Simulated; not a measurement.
# B3LYP/STO-3G run of GaCl (SMILES [Cl][Ga])

Aim: the energy change on altering one bond length of GaCl at B3LYP/STO-3G, from 2 runs. 

The results are computed with an electronic-structure code.

51 further runs of the same task are left out: 26 that didn't finish, 25 set aside as unsound or not needed.

### 1 The system as given

GaCl: 2 atoms, total charge 0, spin state singlet. As SMILES, `[Cl][Ga]`. The shape comes from GFN2-xTB, which is rough for such elements, and wasn't checked as a minimum.

Bond lengths: Cl1–Ga2 2.169 Å.

### 2 A single-point energy at B3LYP/STO-3G

The input, job.yaml:

```yaml
crystal:
  periodic: [false, false, false]
  atoms:
    - {symbol: Cl, position_ang: [0.000000, 0.000000, 0.000000]}
    - {symbol: Ga, position_ang: [0.000000, 0.000000, 2.168600]}
basis:
  gaussian:
    orbitals: STO-3G
hamiltonian:
  xc: {name: B3LYP}
accuracy: high
```

The run is started by

```console
dft run job.yaml --threads 1 --pin off --max-ram 2610MiB --events-out events.jsonl --progress --plain --runs-dir runs
```

The program printed:

```text
Warning: RAYON_NUM_THREADS=1 ignored (pool sized by the plan → 1); use --threads N
Functional definition: B3LYP
  name "B3LYP"
  parameter a0 = 0.2
  parameter ax = 0.72
  parameter ac = 0.81
  exchange = (1 - a0 - ax)*slater_x + ax*b88_x + a0*exact_x
  correlation = (1 - ac)*vwn_rpa_c + ac*lyp_c
370 factors; integrals over basis functions are off by at most 4.8e-9 eV
mean field evaluation 1: about -63840.9905 eV, gradient 8.9e1 eV
mean field evaluation 2: about -63962.9632 eV, gradient 8.5e1 eV
mean field evaluation 4: about -64142.9728 eV, gradient 2.1e1 eV
mean field evaluation 8: about -64144.7572 eV, gradient 1.7e1 eV
mean field evaluation 16: about -64147.5231 eV, gradient 5.4e-1 eV
mean field evaluation 32: about -64147.5693 eV, gradient 7.8e-1 eV
mean field evaluation 64: about -64147.5872 eV, gradient 7.4e-8 eV
mean field evaluation 96: about -64147.5670 eV, gradient 9.9e-2 eV
mean field evaluation 128: about -64147.5576 eV, gradient 1.0e-3 eV
mean field evaluation 160: about -64147.5690 eV, gradient 5.3e-1 eV
mean field evaluation 192: about -64147.5654 eV, gradient 3.6e-2 eV
mean field evaluation 224: about -64147.5805 eV, gradient 1.1e-1 eV
mean field evaluation 256: about -64147.4752 eV, gradient 1.7e0 eV
mean field evaluation 288: about -64147.5744 eV, gradient 2.0e-1 eV
mean field evaluation 320: about -64147.5861 eV, gradient 1.1e-1 eV
mean field -64147.58715316 eV, -2357.3803470825 hartree, gradient 2.8e-8 eV, S^2 0.000000; 15 other end points of the search recorded, 0 dependent functions left out
reference -64147.58717722 eV, -2357.3803479665 hartree; 24, 24 occupied and 3, 3 virtual orbitals, 370 factors
Total energy: -64147.58717722 eV, -2357.3803479665 hartree
```

Wall time 14 s (1 thread of Arm Neoverse V1, shared host); peak memory 0.091 GiB.

### 3 The distorted shape at the same level

The input, run.yaml:

```yaml
crystal:
  periodic: [false, false, false]
  atoms:
    - {symbol: Cl, position_ang: [0.000000, 0.000000, -0.542100]}
    - {symbol: Ga, position_ang: [0.000000, 0.000000, 2.168600]}
basis:
  gaussian:
    orbitals: STO-3G
accuracy: high
hamiltonian:
  xc: {name: B3LYP}
```

The run is started by

```console
dft run run.yaml --threads 1 --pin off --max-ram 2610MiB --events-out events.jsonl --progress --plain --runs-dir runs
```

The program printed, shortened:

```text
Warning: RAYON_NUM_THREADS=1 ignored (pool sized by the plan → 1); use --threads N
[... 2 set-up lines as earlier in the session ...]
[...]
354 factors; integrals over basis functions are off by at most 6.0e-9 eV
[...]
mean field -64145.96890527 eV, -2357.3208775694 hartree, gradient 2.4e-8 eV, S^2 0.000000; 11 other end points of the search recorded, 0 dependent functions left out
reference -64145.96893076 eV, -2357.3208785060 hartree; 24, 24 occupied and 3, 3 virtual orbitals, 354 factors
Total energy: -64145.96893076 eV, -2357.3208785060 hartree
```

It took 10 s on 1 thread of Arm Neoverse V1, shared host.

### 4 Outcome

At B3LYP/STO-3G:

| quantity | value |
| --- | --- |
| first shape: total energy | -2357.38035 Eh |
| distorted shape: total energy | -2357.32088 Eh |
| energy change with the Cl1–Ga2 bond stretched from 2.169 to 2.711 Å | 1.618 eV |

In words: With the Cl1–Ga2 bond stretched from 2.169 to 2.711 Å the energy rises by 1.62 eV (37 kcal/mol). The first shape isn't relaxed at this level, so the change isn't measured from a minimum. The minimal basis adds a large error of its own.
